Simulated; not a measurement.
## TiAs under changes of volume

One of the cells (18.066 Å³/atom); the others are scaled copies at fixed shape and fractional positions:

```
Ti As
1.0
     3.58633    0.00000    0.00000
     0.00000    3.58633    0.00000
     0.00000    0.00000    2.80932
Ti As
1 1
Cartesian
  0.0000 0.0000 0.0000
  1.7932 1.7932 0.0000
```

The cell was built by a generator and needn't be a form met in nature.

* Program: an electronic-structure code
* Functional: PBE
* Potentials or basis: built-in PAW
* Cutoff: 420 eV (not typed: the program's choice for these potentials)
* k mesh: 8 × 8 × 9
* Occupations: fermi-dirac, width 0.05 eV
* Spin: no spin polarisation

```csv
volume (Å³/atom),energy over the lowest point (meV/atom),pressure (GPa)
16.982,?,?
17.344,46.20,10.1
17.705,26.61,7.4
18.066,12.73,5.0
18.428,4.02,2.8
18.789,0.00,0.8
19.150,0.23,-1.0
```

What does the run at 16.982 Å³/atom give?

Energy over the lowest point 72.10 meV/atom; pressure 13.0 GPa.

Worked out: A Birch-Murnaghan fit of order 3 (a polynomial in V^(-2/3)) to the other rows has its minimum at 18.95 Å³/atom with B0 = V·E''(V) = 94 GPa and B' = 4.2 at fixed shape and positions, which overstates the stiffness. It gives 72.20 meV/atom at 16.982 Å³/atom, against the run's 72.10, and -dE/dV = 13.0 GPa, against 13.0.

Energies are extrapolated to zero smearing.

Cost: 7 timed runs behind this (PBE single point; inputs of 2 atoms) needed 1.6 to 2.5 s of wall time each (median 1.8 s), on one thread of Intel Xeon at 2.3 GHz. Launch command: `dft run input.yaml --threads 1 --pin off --max-ram 3584MiB --backend cpu --events-out ev --progress --plain --runs-dir out`. The hosts were shared with other jobs. The program was a development build.
